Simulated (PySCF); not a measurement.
# C2H7BO2Si: core binding energies at several levels of theory, part 3 of 4

PySCF 2.14.0. Atoms count from 0.

## 8. X-ray photoelectron lines: SCAN, X2C

What the job is given:

```
{"job": {"kind": "xps", "basis": "pcX-1"}, "charge": 0, "multiplicity": 1}
O      2.357448     0.820830    -0.082986
B      1.087764     0.374441    -0.108717
C      0.631963    -1.149685    -0.154463
O     -0.730091    -1.249954    -0.517843
C     -1.544045    -0.322702     0.179315
Si    -0.670135     1.378154    -0.022202
H      3.020075     0.119481    -0.117947
H      1.208114    -1.766679    -0.866390
H      0.810424    -1.599384     0.853230
H     -2.553101    -0.386456    -0.252865
H     -1.629127    -0.591601     1.254298
H     -0.892263     2.319426     1.119869
H     -1.085912     2.047215    -1.294933
```

Level: delta-SCF UKS SCAN, pcX-1 on the ionised atom, pcseg-1 elsewhere, spin-free X2C.

Standard output:

```text
ground state, core basis on atom 0 (O), 133 functions
  cycle   1  E = -545.61080180  |g| = 8.33e-01
  cycle   2  E = -545.25830098  |g| = 1.57e+00
  cycle   3  E = -545.73452403  |g| = 1.68e-01
  cycle   4  E = -545.74009886  |g| = 6.57e-02
  cycle   5  E = -545.74123570  |g| = 1.50e-02
  cycle   6  E = -545.74129530  |g| = 4.95e-03
  cycle   7  E = -545.74130033  |g| = 3.34e-03
  cycle   8  E = -545.74130184  |g| = 8.00e-04
  cycle   9  E = -545.74130168  |g| = 2.26e-04
  E(ground) = -545.78214343 Eh
hole in O 1s of atom 0
  cycle   1  E = -525.10533231  |g| = 2.21e+00
  cycle   2  E = -522.33349323  |g| = 2.78e+00
  cycle   3  E = -525.20739089  |g| = 1.20e+00
  cycle   4  E = -525.83138742  |g| = 4.33e-01
  cycle   5  E = -525.89162353  |g| = 1.87e-01
  cycle   6  E = -525.90395453  |g| = 6.87e-02
  cycle   7  E = -525.90639466  |g| = 1.23e-02
  cycle   8  E = -525.90646993  |g| = 4.69e-03
  cycle   9  E = -525.90648143  |g| = 1.34e-03
  cycle  10  E = -525.90648300  |g| = 5.98e-04
  cycle  11  E = -525.90648388  |g| = 1.38e-04
  E(ion) = -525.94963906 Eh   <S^2> = 0.7611   hole on atom = 1.000   binding energy = 539.670 eV
ground state, core basis on atom 1 (B), 133 functions
  cycle   1  E = -545.73767669  |g| = 3.07e-02
  cycle   2  E = -545.73745743  |g| = 4.14e-02
  cycle   3  E = -545.73777538  |g| = 1.01e-02
  cycle   4  E = -545.73779163  |g| = 3.10e-03
  cycle   5  E = -545.73779552  |g| = 3.88e-04
  E(ground) = -545.78215010 Eh
hole in B 1s of atom 1
  cycle   1  E = -538.10957475  |g| = 1.17e+00
  cycle   2  E = -535.99009267  |g| = 2.11e+00
  cycle   3  E = -538.22036110  |g| = 8.02e-01
  cycle   4  E = -538.46003688  |g| = 3.65e-01
  cycle   5  E = -538.50568240  |g| = 2.05e-01
  cycle   6  E = -538.51943646  |g| = 8.15e-02
  cycle   7  E = -538.52256475  |g| = 1.53e-02
  cycle   8  E = -538.52265678  |g| = 7.77e-03
  cycle   9  E = -538.52269076  |g| = 2.93e-03
  cycle  10  E = -538.52269709  |g| = 1.04e-03
  cycle  11  E = -538.52269659  |g| = 6.69e-04
  cycle  12  E = -538.52269827  |g| = 2.46e-04
  E(ion) = -538.56716714 Eh   <S^2> = 0.7795   hole on atom = 1.000   binding energy = 196.330 eV
ground state, core basis on atom 2 (C), 133 functions
  cycle   1  E = -545.73859945  |g| = 3.14e-02
  cycle   2  E = -545.73843695  |g| = 3.88e-02
  cycle   3  E = -545.73877034  |g| = 6.26e-03
  cycle   4  E = -545.73877458  |g| = 5.13e-03
  cycle   5  E = -545.73877952  |g| = 5.38e-04
  cycle   6  E = -545.73878043  |g| = 1.47e-04
  E(ground) = -545.78266010 Eh
hole in C 1s of atom 2
  cycle   1  E = -534.46604183  |g| = 1.51e+00
  cycle   2  E = -533.27342792  |g| = 2.11e+00
  cycle   3  E = -534.94348826  |g| = 4.42e-01
  cycle   4  E = -534.98602959  |g| = 3.22e-01
  cycle   5  E = -535.02383744  |g| = 9.47e-02
  cycle   6  E = -535.02707482  |g| = 2.90e-02
  cycle   7  E = -535.02750141  |g| = 6.49e-03
  cycle   8  E = -535.02753137  |g| = 2.87e-03
  cycle   9  E = -535.02753964  |g| = 2.14e-03
  cycle  10  E = -535.02754163  |g| = 1.04e-03
  cycle  11  E = -535.02754272  |g| = 2.81e-04
  E(ion) = -535.06979743 Eh   <S^2> = 0.7722   hole on atom = 1.000   binding energy = 291.512 eV
ground state, core basis on atom 3 (O), 133 functions
  cycle   1  E = -545.73991426  |g| = 3.89e-02
  cycle   2  E = -545.73965549  |g| = 4.60e-02
  cycle   3  E = -545.74018883  |g| = 7.43e-03
  cycle   4  E = -545.74019356  |g| = 6.43e-03
  cycle   5  E = -545.74020067  |g| = 5.55e-04
  cycle   6  E = -545.74020301  |g| = 1.51e-04
  E(ground) = -545.78176380 Eh
hole in O 1s of atom 3
  cycle   1  E = -525.14819317  |g| = 2.22e+00
  cycle   2  E = -524.36979577  |g| = 2.34e+00
  cycle   3  E = -525.85470730  |g| = 5.35e-01
  cycle   4  E = -525.91370326  |g| = 3.47e-01
  cycle   5  E = -525.96043427  |g| = 1.19e-01
  cycle   6  E = -525.96562685  |g| = 2.84e-02
  cycle   7  E = -525.96602434  |g| = 7.54e-03
  cycle   8  E = -525.96604865  |g| = 2.18e-03
  cycle   9  E = -525.96605087  |g| = 7.14e-04
  cycle  10  E = -525.96605132  |g| = 2.39e-04
  E(ion) = -526.00885638 Eh   <S^2> = 0.7623   hole on atom = 1.000   binding energy = 538.048 eV
ground state, core basis on atom 4 (C), 133 functions
  cycle   1  E = -545.73868689  |g| = 3.39e-02
  cycle   2  E = -545.73836066  |g| = 4.79e-02
  cycle   3  E = -545.73889725  |g| = 6.24e-03
  cycle   4  E = -545.73890389  |g| = 5.04e-03
  cycle   5  E = -545.73890817  |g| = 5.86e-04
  cycle   6  E = -545.73890738  |g| = 9.59e-05
  E(ground) = -545.78229056 Eh
hole in C 1s of atom 4
  cycle   1  E = -534.46633810  |g| = 1.51e+00
  cycle   2  E = -532.96990485  |g| = 2.22e+00
  cycle   3  E = -534.92472124  |g| = 4.96e-01
  cycle   4  E = -534.98761232  |g| = 3.58e-01
  cycle   5  E = -535.03224858  |g| = 1.05e-01
  cycle   6  E = -535.03606409  |g| = 3.21e-02
  cycle   7  E = -535.03657810  |g| = 1.03e-02
  cycle   8  E = -535.03662128  |g| = 5.80e-03
  cycle   9  E = -535.03664111  |g| = 1.99e-03
  cycle  10  E = -535.03664498  |g| = 8.91e-04
  cycle  11  E = -535.03664531  |g| = 3.81e-04
  E(ion) = -535.07831531 Eh   <S^2> = 0.7737   hole on atom = 1.000   binding energy = 291.270 eV
ground state, core basis on atom 5 (Si), 145 functions
  cycle   1  E = -545.83522632  |g| = 1.82e-01
  cycle   2  E = -545.83486761  |g| = 5.64e-02
  cycle   3  E = -545.83456121  |g| = 6.28e-02
  cycle   4  E = -545.83565194  |g| = 7.40e-03
  cycle   5  E = -545.83565586  |g| = 4.33e-03
  cycle   6  E = -545.83565953  |g| = 1.83e-04
  E(ground) = -545.83741066 Eh
hole in Si 1s of atom 5
  cycle   1  E = -476.93562758  |g| = 4.35e+00
  cycle   2  E = -476.95390794  |g| = 2.15e+00
  cycle   3  E = -477.52210715  |g| = 9.22e-01
  cycle   4  E = -477.91697509  |g| = 4.46e-01
  cycle   5  E = -477.98522335  |g| = 1.78e-01
  cycle   6  E = -477.99852433  |g| = 3.71e-02
  cycle   7  E = -477.99907768  |g| = 2.00e-02
  cycle   8  E = -477.99925228  |g| = 4.99e-03
  cycle   9  E = -477.99925851  |g| = 3.10e-03
  cycle  10  E = -477.99926221  |g| = 3.68e-04
  E(ion) = -478.00886070 Eh   <S^2> = 0.7524   hole on atom = 1.000   binding energy = 1845.709 eV
hole in Si 2p of atom 5
  cycle   1  E = -541.59028175  |g| = 1.23e+00
  cycle   2  E = -541.36611707  |g| = 1.16e+00
  cycle   3  E = -541.82812365  |g| = 4.25e-01
  cycle   4  E = -541.90933727  |g| = 1.49e-01
  cycle   5  E = -541.91612315  |g| = 5.76e-02
  cycle   6  E = -541.91777068  |g| = 1.58e-02
  cycle   7  E = -541.91788901  |g| = 3.34e-03
  cycle   8  E = -541.91789266  |g| = 1.55e-03
  cycle   9  E = -541.91789368  |g| = 5.93e-04
  cycle  10  E = -541.91789459  |g| = 2.20e-04
  E(ion) = -541.93074109 Eh   <S^2> = 0.7526   hole on atom = 1.002   binding energy = 106.306 eV
  2p3/2 = 106.115 eV   2p1/2 = 106.736 eV
```

Run time: 45 s. Hardware: 1 thread of Arm Neoverse V1, shared host; peak memory 0.56 GiB.

Binding energies by hole, beside the orbital energy of the ground state; the difference holds orbital relaxation and, for a density functional, its self-interaction error:

```csv
hole,stands for,environment,ΔSCF (eV; 2p as the shell's mean),−ε (eV),⟨S²⟩
O1s on O0,O0,"oxygen bonded to B, H",539.67,517.5,0.761
B1s on B1,B1,"boron bonded to C, O, Si, in a 5-membered ring",196.33,180.6,0.779
C1s on C2,C2,sp3 CH2 bonded to B and O,291.51,274.4,0.772
O1s on O3,O3,ether oxygen,538.05,516.3,0.762
C1s on C4,C4,sp3 CH2 bonded to O and Si,291.27,274.4,0.774
Si1s on Si5,Si5,"silicon bonded to C, B, 2 H, in a 5-membered ring",1845.71,1792.7,0.752
Si2p on Si5,Si5,"silicon bonded to C, B, 2 H, in a 5-membered ring",106.32,95.6,0.753
```

With the spin-orbit splitting: Si5 2p3/2 106.12, 2p1/2 106.74 eV. The table gives each 2p level as the mean over the whole 2p shell (two parts 2p3/2, one part 2p1/2), which differs a little from the single hole in the log.

## 9. X-ray photoelectron lines: SCAN, X2C

Same as in step 8 but for these lines:

```diff
@@ -1,2 +1,2 @@
-{"job": {"kind": "xps", "basis": "pcX-1"}, "charge": 0, "multiplicity": 1}
+{"job": {"kind": "xps", "basis": "def2-TZVP"}, "charge": 0, "multiplicity": 1}
 O      2.357448     0.820830    -0.082986
```

Method: delta-SCF UKS SCAN, def2-TZVP on the ionised atom, pcseg-1 elsewhere, spin-free X2C.

Standard output:

```text
ground state, core basis on atom 0 (O), 140 functions
  cycle   1  E = -545.64659369  |g| = 8.51e-01
  cycle   2  E = -545.25272850  |g| = 1.64e+00
  cycle   3  E = -545.77724188  |g| = 1.71e-01
  cycle   4  E = -545.78304503  |g| = 7.02e-02
  cycle   5  E = -545.78436363  |g| = 1.67e-02
  cycle   6  E = -545.78443301  |g| = 7.47e-03
  cycle   7  E = -545.78444118  |g| = 2.89e-03
  cycle   8  E = -545.78444541  |g| = 7.41e-04
  cycle   9  E = -545.78444594  |g| = 2.37e-04
  E(ground) = -545.82540520 Eh
hole in O 1s of atom 0
  cycle   1  E = -525.14482444  |g| = 2.13e+00
  cycle   2  E = -522.38821188  |g| = 2.60e+00
  cycle   3  E = -525.18313894  |g| = 1.24e+00
  cycle   4  E = -525.86293735  |g| = 4.05e-01
  cycle   5  E = -525.91597418  |g| = 1.92e-01
  cycle   6  E = -525.92899414  |g| = 6.89e-02
  cycle   7  E = -525.93139822  |g| = 1.26e-02
  cycle   8  E = -525.93148045  |g| = 4.85e-03
  cycle   9  E = -525.93149512  |g| = 1.37e-03
  cycle  10  E = -525.93149493  |g| = 6.72e-04
  cycle  11  E = -525.93149439  |g| = 1.43e-04
  E(ion) = -525.97438316 Eh   <S^2> = 0.7609   hole on atom = 1.000   binding energy = 540.174 eV
ground state, core basis on atom 1 (B), 140 functions
  cycle   1  E = -545.75546778  |g| = 8.37e-02
  cycle   2  E = -545.75198501  |g| = 1.58e-01
  cycle   3  E = -545.75674571  |g| = 8.12e-03
  cycle   4  E = -545.75676072  |g| = 2.98e-03
  cycle   5  E = -545.75676136  |g| = 8.38e-04
  cycle   6  E = -545.75676254  |g| = 3.45e-04
  E(ground) = -545.80091638 Eh
hole in B 1s of atom 1
  cycle   1  E = -538.12690047  |g| = 1.15e+00
  cycle   2  E = -536.05361594  |g| = 1.99e+00
  cycle   3  E = -538.20040069  |g| = 8.30e-01
  cycle   4  E = -538.46613220  |g| = 3.51e-01
  cycle   5  E = -538.51155246  |g| = 2.08e-01
  cycle   6  E = -538.52543010  |g| = 8.95e-02
  cycle   7  E = -538.52912215  |g| = 1.59e-02
  cycle   8  E = -538.52922938  |g| = 6.83e-03
  cycle   9  E = -538.52926072  |g| = 2.48e-03
  cycle  10  E = -538.52926770  |g| = 1.09e-03
  cycle  11  E = -538.52926899  |g| = 6.52e-04
  cycle  12  E = -538.52927003  |g| = 2.44e-04
  E(ion) = -538.57414993 Eh   <S^2> = 0.7755   hole on atom = 1.000   binding energy = 196.650 eV
ground state, core basis on atom 2 (C), 140 functions
  cycle   1  E = -545.76012846  |g| = 1.67e-02
  cycle   2  E = -545.76012955  |g| = 1.57e-02
  cycle   3  E = -545.76017217  |g| = 6.62e-03
  cycle   4  E = -545.76017920  |g| = 1.64e-03
  cycle   5  E = -545.76018005  |g| = 6.10e-04
  cycle   6  E = -545.76018050  |g| = 7.81e-05
  E(ground) = -545.80433213 Eh
hole in C 1s of atom 2
  cycle   1  E = -534.48645983  |g| = 1.47e+00
  cycle   2  E = -533.30687568  |g| = 1.99e+00
  cycle   3  E = -534.93024858  |g| = 4.83e-01
  cycle   4  E = -534.99432534  |g| = 3.20e-01
  cycle   5  E = -535.03183562  |g| = 9.02e-02
  cycle   6  E = -535.03478283  |g| = 3.04e-02
  cycle   7  E = -535.03526335  |g| = 6.82e-03
  cycle   8  E = -535.03529652  |g| = 2.72e-03
  cycle   9  E = -535.03530712  |g| = 1.36e-03
  cycle  10  E = -535.03530764  |g| = 9.42e-04
  cycle  11  E = -535.03530850  |g| = 4.55e-04
  E(ion) = -535.07756603 Eh   <S^2> = 0.7713   hole on atom = 1.000   binding energy = 291.890 eV
ground state, core basis on atom 3 (O), 140 functions
  cycle   1  E = -545.78421128  |g| = 3.65e-02
  cycle   2  E = -545.78366238  |g| = 6.26e-02
  cycle   3  E = -545.78442861  |g| = 7.77e-03
  cycle   4  E = -545.78443714  |g| = 3.11e-03
  cycle   5  E = -545.78443994  |g| = 5.24e-04
  cycle   6  E = -545.78443906  |g| = 2.27e-04
  E(ground) = -545.82689260 Eh
hole in O 1s of atom 3
  cycle   1  E = -525.18276675  |g| = 2.14e+00
  cycle   2  E = -524.41714849  |g| = 2.15e+00
  cycle   3  E = -525.83995045  |g| = 6.02e-01
  cycle   4  E = -525.93784735  |g| = 3.39e-01
  cycle   5  E = -525.98047379  |g| = 1.32e-01
  cycle   6  E = -525.98700721  |g| = 2.89e-02
  cycle   7  E = -525.98742170  |g| = 5.75e-03
  cycle   8  E = -525.98743864  |g| = 2.13e-03
  cycle   9  E = -525.98744073  |g| = 6.83e-04
  cycle  10  E = -525.98744098  |g| = 2.60e-04
  E(ion) = -526.03049720 Eh   <S^2> = 0.7620   hole on atom = 1.000   binding energy = 538.687 eV
ground state, core basis on atom 4 (C), 140 functions
  cycle   1  E = -545.76063822  |g| = 4.73e-02
  cycle   2  E = -545.75953453  |g| = 8.95e-02
  cycle   3  E = -545.76103578  |g| = 4.14e-03
  cycle   4  E = -545.76103970  |g| = 1.62e-03
  cycle   5  E = -545.76104286  |g| = 8.12e-04
  cycle   6  E = -545.76104123  |g| = 1.60e-04
  E(ground) = -545.80462339 Eh
hole in C 1s of atom 4
  cycle   1  E = -534.48706762  |g| = 1.47e+00
  cycle   2  E = -533.00553040  |g| = 2.09e+00
  cycle   3  E = -534.90739497  |g| = 5.36e-01
  cycle   4  E = -534.99737503  |g| = 3.51e-01
  cycle   5  E = -535.03957149  |g| = 1.07e-01
  cycle   6  E = -535.04360528  |g| = 3.39e-02
  cycle   7  E = -535.04419869  |g| = 1.01e-02
  cycle   8  E = -535.04424291  |g| = 5.71e-03
  cycle   9  E = -535.04426323  |g| = 2.34e-03
  cycle  10  E = -535.04426691  |g| = 8.77e-04
  cycle  11  E = -535.04426933  |g| = 4.42e-04
  E(ion) = -535.08591655 Eh   <S^2> = 0.7726   hole on atom = 1.000   binding energy = 291.671 eV
ground state, core basis on atom 5 (Si), 142 functions
  cycle   1  E = -545.78265413  |g| = 3.70e-02
  cycle   2  E = -545.78260984  |g| = 2.97e-02
  cycle   3  E = -545.78274673  |g| = 1.32e-02
  cycle   4  E = -545.78278752  |g| = 2.02e-03
  cycle   5  E = -545.78278763  |g| = 5.95e-04
  cycle   6  E = -545.78278642  |g| = 1.64e-04
  E(ground) = -545.78541479 Eh
hole in Si 1s of atom 5
  cycle   1  E = -476.86350820  |g| = 2.95e+00
  cycle   2  E = -476.75117045  |g| = 1.80e+00
  cycle   3  E = -477.37504145  |g| = 8.60e-01
  cycle   4  E = -477.77291213  |g| = 2.98e-01
  cycle   5  E = -477.79655291  |g| = 1.51e-01
  cycle   6  E = -477.80699807  |g| = 2.52e-02
  cycle   7  E = -477.80727292  |g| = 9.77e-03
  cycle   8  E = -477.80731823  |g| = 2.79e-03
  cycle   9  E = -477.80732060  |g| = 1.33e-03
  cycle  10  E = -477.80732097  |g| = 4.52e-04
  E(ion) = -477.81732250 Eh   <S^2> = 0.7524   hole on atom = 1.000   binding energy = 1849.506 eV
hole in Si 2p of atom 5
  cycle   1  E = -541.53614923  |g| = 1.18e+00
  cycle   2  E = -541.24535784  |g| = 1.14e+00
  cycle   3  E = -541.74147730  |g| = 4.84e-01
  cycle   4  E = -541.85041233  |g| = 1.50e-01
  cycle   5  E = -541.85749560  |g| = 6.18e-02
  cycle   6  E = -541.85931334  |g| = 1.88e-02
  cycle   7  E = -541.85948017  |g| = 3.14e-03
  cycle   8  E = -541.85948197  |g| = 2.34e-03
  cycle   9  E = -541.85948403  |g| = 6.01e-04
  cycle  10  E = -541.85948430  |g| = 2.20e-04
  E(ion) = -541.87425472 Eh   <S^2> = 0.7525   hole on atom = 1.003   binding energy = 106.428 eV
  2p3/2 = 106.242 eV   2p1/2 = 106.853 eV
```

Wall time 51 s (1 thread of Arm Neoverse V1, shared host); peak memory 0.56 GiB.

The holes in one table. −ε is the ground-state orbital energy:

```csv
hole,stands for,environment,ΔSCF (eV; 2p as the shell's mean),−ε (eV),⟨S²⟩
O1s on O0,O0,"oxygen bonded to B, H",540.17,517.6,0.761
B1s on B1,B1,"boron bonded to C, O, Si, in a 5-membered ring",196.65,180.7,0.775
C1s on C2,C2,sp3 CH2 bonded to B and O,291.89,274.4,0.771
O1s on O3,O3,ether oxygen,538.69,516.6,0.762
C1s on C4,C4,sp3 CH2 bonded to O and Si,291.67,274.4,0.773
Si1s on Si5,Si5,"silicon bonded to C, B, 2 H, in a 5-membered ring",1849.51,1793.6,0.752
Si2p on Si5,Si5,"silicon bonded to C, B, 2 H, in a 5-membered ring",106.45,95.6,0.753
```

With the spin-orbit splitting: Si5 2p3/2 106.24, 2p1/2 106.85 eV. The table gives each 2p level as the mean over the whole 2p shell (two parts 2p3/2, one part 2p1/2), which differs a little from the single hole in the log.

[end of part 3 of 4]
